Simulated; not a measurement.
**C9: levels of theory**

Program: an electronic-structure code. Level of theory: DFT r2SCAN, Gaussian basis cc-pVTZ, and further levels as typed in the inputs. These are calculated values, not measurements.

## Step 1: Starting point

Bond lengths: C1–C2 1.300 Å, C2–C3 1.285 Å, C3–C4 1.285 Å, C4–C5 1.285 Å, C5–C6 1.285 Å, C6–C7 1.285 Å, C7–C8 1.285 Å, C8–C9 1.300 Å. Angles: C1–C2–C3 180.0°, C2–C3–C4 180.0°, C3–C4–C5 180.0°, C4–C5–C6 180.0°, C5–C6–C7 180.0°, C6–C7–C8 180.0°, C7–C8–C9 180.0°.

Coordinates:

```xyz
9

C     0.0000    0.0000   -5.1550
C     0.0000    0.0000   -3.8550
C     0.0000    0.0000   -2.5700
C     0.0000    0.0000   -1.2850
C     0.0000    0.0000    0.0000
C     0.0000    0.0000    1.2850
C     0.0000    0.0000    2.5700
C     0.0000    0.0000    3.8550
C     0.0000    0.0000    5.1550
```

## Step 2: Relaxing the atoms: C9

File input.yaml:

```yaml
relax:
  f_tol: 0.001
  max_steps: 200
crystal:
  periodic: [false, false, false]
  atoms:
    - { symbol: C, position_ang: [0.0, 0.0, -5.155] }
    - { symbol: C, position_ang: [0.0, 0.0, -3.855] }
    - { symbol: C, position_ang: [0.0, 0.0, -2.57] }
    - { symbol: C, position_ang: [0.0, 0.0, -1.285] }
    - { symbol: C, position_ang: [0.0, 0.0, 0.0] }
    - { symbol: C, position_ang: [0.0, 0.0, 1.285] }
    - { symbol: C, position_ang: [0.0, 0.0, 2.57] }
    - { symbol: C, position_ang: [0.0, 0.0, 3.855] }
    - { symbol: C, position_ang: [0.0, 0.0, 5.155] }
basis:
  gaussian: { orbitals: cc-pVTZ }
hamiltonian:
  xc: r2scan
```

Run with:

```sh
dft run input.yaml --threads 8 --pin off --max-ram 16384MiB --backend cpu --events-out ev --progress --plain --runs-dir out
```

**Question.** How long does this run take on 8 threads of Arm Neoverse V1, shared host, and how much memory does it need?

About 13 s, with a peak of 0.4 GiB.
